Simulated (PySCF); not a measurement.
# SeF4: NMR shieldings, spin-spin couplings, relativistic core levels

Wanted: NMR shieldings, spin-spin couplings, relativistic core levels for SeF4 (`F[Se](F)(F)F`).

Computed with PySCF 2.14.0 and routines of our own; the level stands in each step. Atoms count from 0.

## 1. The starting structure

5 atoms, charge 0, multiplicity 1; geometry from: GFN2-xTB.

## 2. Relaxing the molecule at PBE0-D3(BJ)/def2-SVP

What the job is given:

```
{"job": {"xc": "PBE0", "basis": "def2-SVP", "d3": "d3bj", "grid": 1, "maxiter": 30, "shake": 0.01, "kind": "geom"}, "charge": 0, "multiplicity": 1}
F      0.775180    -1.480880     0.116060
Se     0.035310     0.025780    -0.562620
F     -0.791000     1.439330     0.150230
F      1.468850     0.753280     0.274330
F     -1.454760    -0.771480    -0.015890
```

Started as:

```
$ OMP_NUM_THREADS=1 python heavy_run.py task.json out
```

This one command runs all jobs of the session in turn.

Standard output:

```text
step   0  E = -2799.58249438  max force = 0.053443
step   1  E = -2799.58706237  max force = 0.032496
step   2  E = -2799.58891028  max force = 0.005887
step   3  E = -2799.58951541  max force = 0.005156
step   4  E = -2799.59358150  max force = 0.015276
step   5  E = -2799.58466227  max force = 0.045028
step   6  E = -2799.59517210  max force = 0.019226
step   7  E = -2799.59781806  max force = 0.005894
step   8  E = -2799.59824231  max force = 0.001006
step   9  E = -2799.59826448  max force = 0.000366
step  10  E = -2799.59826736  max force = 0.000178
optimisation converged
```

Wall time 24 s (1 thread of Arm Neoverse V2, shared host); peak memory 0.37 GiB.

The steps of the relaxation: (the energy doesn't fall at every step)

```csv
step,energy from step 0 (eV),largest force component (eV/Å)
0,0.0000,2.7482
1,-0.1243,1.6710
2,-0.1746,0.3027
3,-0.1911,0.2651
4,-0.3017,0.7855
5,-0.0590,2.3154
6,-0.3450,0.9886
7,-0.4170,0.3031
8,-0.4285,0.0517
9,-0.4291,0.0188
10,-0.4292,0.0092
```

Close pairs (by a distance rule), those that changed most:

```csv
bond,before (Å),after (Å),change (Å)
Se1–F3,1.812,1.710,-0.102
Se1–F4,1.776,1.710,-0.066
F0–Se1,1.811,1.778,-0.032
Se1–F2,1.786,1.778,-0.008
```

The final coordinates are the input of the step that follows.

```
                         at the end point                value
  point group (found at 0.08 Å tolerance)                  C2v
rotational constants (GHz, main isotopes)  5.190, 3.340, 2.743
                        dipole moment (D)                 1.97
```

## 3. NMR shieldings (SeF₄, F[Se@OH6](F)(F)F): PBE0/pcJ-1 Se:dyall-v2z, spin–orbit

What the job is given:

```
{"job": {"kind": "hnmr", "xc": "PBE0", "basis": {"default": "pcJ-1", "Se": "dyall-v2z"}, "rel": "so"}, "charge": 0, "multiplicity": 1}
F      0.652679    -1.626918    -0.467025
Se     0.057581     0.048416    -0.507994
F     -0.569983     1.687261    -0.223665
F      1.168788     0.365512     0.753142
F     -1.275524    -0.508327     0.407509
```

Level: PBE0/pcJ-1 Se:dyall-v2z GIAO NMR shielding, X2C with spin-orbit coupling, screened-nuclear two-electron part, Gaussian nuclei, gas phase.

Standard output:

```text
spin-free SCF
coarse grid: 28536 points
cycle   1  E = -2828.6984200787  dE =  6.744e-01  |g| = 1.171e+00  |ddm| = 2.349e+00
cycle   2  E = -2828.2089128108  dE =  4.895e-01  |g| = 2.211e+00  |ddm| = 1.978e+00
cycle   3  E = -2828.9250988314  dE = -7.162e-01  |g| = 1.356e-01  |ddm| = 1.204e+00
cycle   4  E = -2828.9255370345  dE = -4.382e-04  |g| = 1.209e-01  |ddm| = 1.194e-01
cycle   5  E = -2828.9275773059  dE = -2.040e-03  |g| = 1.986e-02  |ddm| = 6.230e-02
cycle   6  E = -2828.9276094630  dE = -3.216e-05  |g| = 3.042e-03  |ddm| = 7.570e-03
cycle   7  E = -2828.9276106399  dE = -1.177e-06  |g| = 7.550e-04  |ddm| = 1.752e-03
final grid: 59496 points
cycle   8  E = -2828.9276585411  dE = -1.748e-07  |g| = 9.543e-04  |ddm| = 1.195e-03
cycle   9  E = -2828.9276584732  dE =  6.785e-08  |g| = 1.010e-03  |ddm| = 7.710e-04
cycle  10  E = -2828.9276585999  dE = -1.267e-07  |g| = 2.794e-04  |ddm| = 5.893e-04
cycle  11  E = -2828.9276586097  dE = -9.752e-09  |g| = 1.070e-04  |ddm| = 1.765e-04
cycle  12  E = -2828.9276586104  dE = -7.240e-10  |g| = 1.929e-05  |ddm| = 4.027e-05
converged SCF energy = -2828.9276586104
two-component SCF
cycle   1  E = -2828.8724037726  dE = -2.829e+03  |FDS-SDF| = 1.943e+01
cycle   2  E = -2828.9917738365  dE = -1.194e-01  |FDS-SDF| = 8.786e-02
cycle   3  E = -2828.9918775756  dE = -1.037e-04  |FDS-SDF| = 3.689e-03
cycle   4  E = -2828.9918832114  dE = -5.636e-06  |FDS-SDF| = 1.865e-03
cycle   5  E = -2828.9918838772  dE = -6.657e-07  |FDS-SDF| = 9.733e-04
cycle   6  E = -2828.9918841870  dE = -3.098e-07  |FDS-SDF| = 2.763e-04
cycle   7  E = -2828.9918842115  dE = -2.450e-08  |FDS-SDF| = 1.085e-04
cycle   8  E = -2828.9918842169  dE = -5.384e-09  |FDS-SDF| = 1.723e-05
converged, E = -2828.9918842169

Field gradients (au) and densities at the nuclei (bohr^-3)
atom        Vxx        Vyy        Vzz        centre      nuclear mean
  0 F     -0.7714    -1.0707     1.8421        449.770        449.750
  1 Se     0.6743     2.5411    -3.2154      36609.913      36561.656
  2 F     -0.7721    -1.0700     1.8421        449.769        449.750
  3 F     -1.0396    -1.6239     2.6636        449.901        449.882
  4 F     -1.0396    -1.6235     2.6631        449.901        449.882
without picture change
  1 Se                          -3.3341                     58362.308

Core orbital energies (eV)
atom   shell        mean    spread
  1 Se 1s       -12557.569   0.000
  1 Se 2s        -1633.552   0.000
  1 Se 3s         -228.171   0.000
  1 Se 4s          -28.063   0.000
  1 Se 2p1/2     -1464.325   0.000
  1 Se 2p3/2     -1422.698   0.034
  1 Se 3p1/2      -169.877   0.000
  1 Se 3p3/2      -163.916   0.114
  1 Se 3d3/2       -63.493   0.137
  1 Se 3d5/2       -62.600   0.183

Shielding tensors (ppm)
atom      isotropic    diamagn.    paramagn.     s11        s22        s33       span
  0 F        99.38      472.25     -372.87     -67.40      79.93     285.62     353.01
  1 Se      723.31     2858.23    -2134.92     342.17     912.16     915.59     573.43
  2 F        99.76      472.28     -372.52     -66.63      80.41     285.51     352.14
  3 F       124.65      469.96     -345.31     -14.71      54.13     334.54     349.26
  4 F       124.82      469.97     -345.15     -14.36      54.30     334.51     348.87
```

Wall time 64 s (1 thread of Arm Neoverse V2, shared host); peak memory 1.1 GiB.

In short:

| quantity | value |
| --- | --- |
| energy from spin-orbit coupling | -0.0642 Eh |

## 4. Spin-spin couplings (SeF4, F[Se@OH6](F)(F)F): PBE0/pcJ-1 Se:dyall-v2z, spin–orbit

What the job is given:

```
{"job": {"kind": "hj", "xc": "PBE0", "basis": {"default": "pcJ-1", "Se": "dyall-v2z"}, "rel": "so", "atoms": [1]}, "charge": 0, "multiplicity": 1}
F      0.652679    -1.626918    -0.467025
Se     0.057581     0.048416    -0.507994
F     -0.569983     1.687261    -0.223665
F      1.168788     0.365512     0.753142
F     -1.275524    -0.508327     0.407509
```

Level: PBE0/pcJ-1 Se:dyall-v2z indirect spin-spin coupling, X2C with spin-orbit coupling, screened-nuclear two-electron part, Gaussian nuclei, gas phase.

Standard output:

```text
spin-free SCF
coarse grid: 28536 points
cycle   1  E = -2828.6984200787  dE =  6.744e-01  |g| = 1.171e+00  |ddm| = 2.349e+00
cycle   2  E = -2828.2089128108  dE =  4.895e-01  |g| = 2.211e+00  |ddm| = 1.978e+00
cycle   3  E = -2828.9250988314  dE = -7.162e-01  |g| = 1.356e-01  |ddm| = 1.204e+00
cycle   4  E = -2828.9255370345  dE = -4.382e-04  |g| = 1.209e-01  |ddm| = 1.194e-01
cycle   5  E = -2828.9275773059  dE = -2.040e-03  |g| = 1.986e-02  |ddm| = 6.230e-02
cycle   6  E = -2828.9276094630  dE = -3.216e-05  |g| = 3.042e-03  |ddm| = 7.570e-03
cycle   7  E = -2828.9276106399  dE = -1.177e-06  |g| = 7.550e-04  |ddm| = 1.752e-03
final grid: 59496 points
cycle   8  E = -2828.9276585411  dE = -1.748e-07  |g| = 9.543e-04  |ddm| = 1.195e-03
cycle   9  E = -2828.9276584732  dE =  6.785e-08  |g| = 1.010e-03  |ddm| = 7.710e-04
cycle  10  E = -2828.9276585999  dE = -1.267e-07  |g| = 2.794e-04  |ddm| = 5.893e-04
cycle  11  E = -2828.9276586097  dE = -9.752e-09  |g| = 1.070e-04  |ddm| = 1.765e-04
cycle  12  E = -2828.9276586104  dE = -7.240e-10  |g| = 1.929e-05  |ddm| = 4.027e-05
converged SCF energy = -2828.9276586104
two-component SCF
cycle   1  E = -2828.8724037726  dE = -2.829e+03  |FDS-SDF| = 1.943e+01
cycle   2  E = -2828.9917738365  dE = -1.194e-01  |FDS-SDF| = 8.786e-02
cycle   3  E = -2828.9918775756  dE = -1.037e-04  |FDS-SDF| = 3.689e-03
cycle   4  E = -2828.9918832114  dE = -5.636e-06  |FDS-SDF| = 1.865e-03
cycle   5  E = -2828.9918838772  dE = -6.657e-07  |FDS-SDF| = 9.733e-04
cycle   6  E = -2828.9918841870  dE = -3.098e-07  |FDS-SDF| = 2.763e-04
cycle   7  E = -2828.9918842115  dE = -2.450e-08  |FDS-SDF| = 1.085e-04
cycle   8  E = -2828.9918842169  dE = -5.384e-09  |FDS-SDF| = 1.723e-05
converged, E = -2828.9918842169

Indirect spin-spin couplings
  i        j     bonds      J/Hz   K/1e19 T2/J   anisotropy/Hz
  1  77Se   0  19F    1     -252.86     -116.74     -1022.0
  1  77Se   2  19F    1     -254.80     -117.63     -1017.9
  1  77Se   3  19F    1    -1040.56     -480.38       467.4
  1  77Se   4  19F    1    -1041.46     -480.80       467.3
```

It took 52 s on 1 thread of Arm Neoverse V2, shared host; peak memory 0.77 GiB.

In short:

| quantity | value |
| --- | --- |
| energy from spin-orbit coupling | -0.0642 Eh |

## 5. Relativistic core levels (SeF4, F[Se@OH6](F)(F)F): PBE0/pcJ-1 Se:dyall-v2z, spin–orbit

What the job is given:

```
{"job": {"kind": "hxps", "xc": "PBE0", "basis": {"default": "pcJ-1", "Se": "dyall-v2z"}, "rel": "so", "holes": [[1, "3d"]]}, "charge": 0, "multiplicity": 1}
F      0.652679    -1.626918    -0.467025
Se     0.057581     0.048416    -0.507994
F     -0.569983     1.687261    -0.223665
F      1.168788     0.365512     0.753142
F     -1.275524    -0.508327     0.407509
```

With the program's defaults for keys left out, this is: PBE0/pcJ-1 Se:dyall-v2z core ionisation, delta-SCF with one localised hole, X2C with spin-orbit coupling, screened-nuclear two-electron part, Gaussian nuclei, gas phase.

Standard output:

```text
spin-free SCF
coarse grid: 28536 points
cycle   1  E = -2828.6984200787  dE =  6.744e-01  |g| = 1.171e+00  |ddm| = 2.349e+00
cycle   2  E = -2828.2089128108  dE =  4.895e-01  |g| = 2.211e+00  |ddm| = 1.978e+00
cycle   3  E = -2828.9250988314  dE = -7.162e-01  |g| = 1.356e-01  |ddm| = 1.204e+00
cycle   4  E = -2828.9255370345  dE = -4.382e-04  |g| = 1.209e-01  |ddm| = 1.194e-01
cycle   5  E = -2828.9275773059  dE = -2.040e-03  |g| = 1.986e-02  |ddm| = 6.230e-02
cycle   6  E = -2828.9276094630  dE = -3.216e-05  |g| = 3.042e-03  |ddm| = 7.570e-03
cycle   7  E = -2828.9276106399  dE = -1.177e-06  |g| = 7.550e-04  |ddm| = 1.752e-03
final grid: 59496 points
cycle   8  E = -2828.9276585411  dE = -1.748e-07  |g| = 9.543e-04  |ddm| = 1.195e-03
cycle   9  E = -2828.9276584732  dE =  6.785e-08  |g| = 1.010e-03  |ddm| = 7.710e-04
cycle  10  E = -2828.9276585999  dE = -1.267e-07  |g| = 2.794e-04  |ddm| = 5.893e-04
cycle  11  E = -2828.9276586097  dE = -9.752e-09  |g| = 1.070e-04  |ddm| = 1.765e-04
cycle  12  E = -2828.9276586104  dE = -7.240e-10  |g| = 1.929e-05  |ddm| = 4.027e-05
converged SCF energy = -2828.9276586104
two-component SCF
cycle   1  E = -2828.8724037726  dE = -2.829e+03  |FDS-SDF| = 1.943e+01
cycle   2  E = -2828.9917738365  dE = -1.194e-01  |FDS-SDF| = 8.786e-02
cycle   3  E = -2828.9918775756  dE = -1.037e-04  |FDS-SDF| = 3.689e-03
cycle   4  E = -2828.9918832114  dE = -5.636e-06  |FDS-SDF| = 1.865e-03
cycle   5  E = -2828.9918838772  dE = -6.657e-07  |FDS-SDF| = 9.733e-04
cycle   6  E = -2828.9918841870  dE = -3.098e-07  |FDS-SDF| = 2.763e-04
cycle   7  E = -2828.9918842115  dE = -2.450e-08  |FDS-SDF| = 1.085e-04
cycle   8  E = -2828.9918842169  dE = -5.384e-09  |FDS-SDF| = 1.723e-05
converged, E = -2828.9918842169

Field gradients (au) and densities at the nuclei (bohr^-3)
atom        Vxx        Vyy        Vzz        centre      nuclear mean
  0 F     -0.7714    -1.0707     1.8421        449.770        449.750
  1 Se     0.6743     2.5411    -3.2154      36609.913      36561.656
  2 F     -0.7721    -1.0700     1.8421        449.769        449.750
  3 F     -1.0396    -1.6239     2.6636        449.901        449.882
  4 F     -1.0396    -1.6235     2.6631        449.901        449.882
without picture change
  1 Se                          -3.3341                     58362.308

Core orbital energies (eV)
atom   shell        mean    spread
  1 Se 1s       -12557.569   0.000
  1 Se 2s        -1633.552   0.000
  1 Se 3s         -228.171   0.000
  1 Se 4s          -28.063   0.000
  1 Se 2p1/2     -1464.325   0.000
  1 Se 2p3/2     -1422.698   0.034
  1 Se 3p1/2      -169.877   0.000
  1 Se 3p3/2      -163.916   0.114
  1 Se 3d3/2       -63.493   0.137
  1 Se 3d5/2       -62.600   0.183

hole in 3d5/2 of atom 1
cycle   1  E = -2826.1508478614  dE = -2.826e+03  |FDS-SDF| = 2.075e+00
cycle   2  E = -2826.0730605714  dE =  7.779e-02  |FDS-SDF| = 2.392e+00
cycle   3  E = -2826.4537932877  dE = -3.807e-01  |FDS-SDF| = 3.548e-01
cycle   4  E = -2826.4666247639  dE = -1.283e-02  |FDS-SDF| = 1.324e-01
cycle   5  E = -2826.4691510079  dE = -2.526e-03  |FDS-SDF| = 1.467e-02
cycle   6  E = -2826.4691715167  dE = -2.051e-05  |FDS-SDF| = 1.032e-02
cycle   7  E = -2826.4691892541  dE = -1.774e-05  |FDS-SDF| = 1.194e-03
cycle   8  E = -2826.4691905634  dE = -1.309e-06  |FDS-SDF| = 4.725e-04
cycle   9  E = -2826.4691907618  dE = -1.984e-07  |FDS-SDF| = 1.824e-04
cycle  10  E = -2826.4691907952  dE = -3.340e-08  |FDS-SDF| = 1.719e-04
converged, E = -2826.4691907952

Core binding energies (eV)
atom   line    delta-SCF   -orbital   splitting
  1 Se 3d5/2      68.554      62.60     0.893
```

Run time: 43 s. Hardware: 1 thread of Arm Neoverse V2, shared host; peak memory 0.86 GiB.

In short:

| quantity | value |
| --- | --- |
| energy from spin-orbit coupling | -0.0642 Eh |

[end of part 1 of 2]
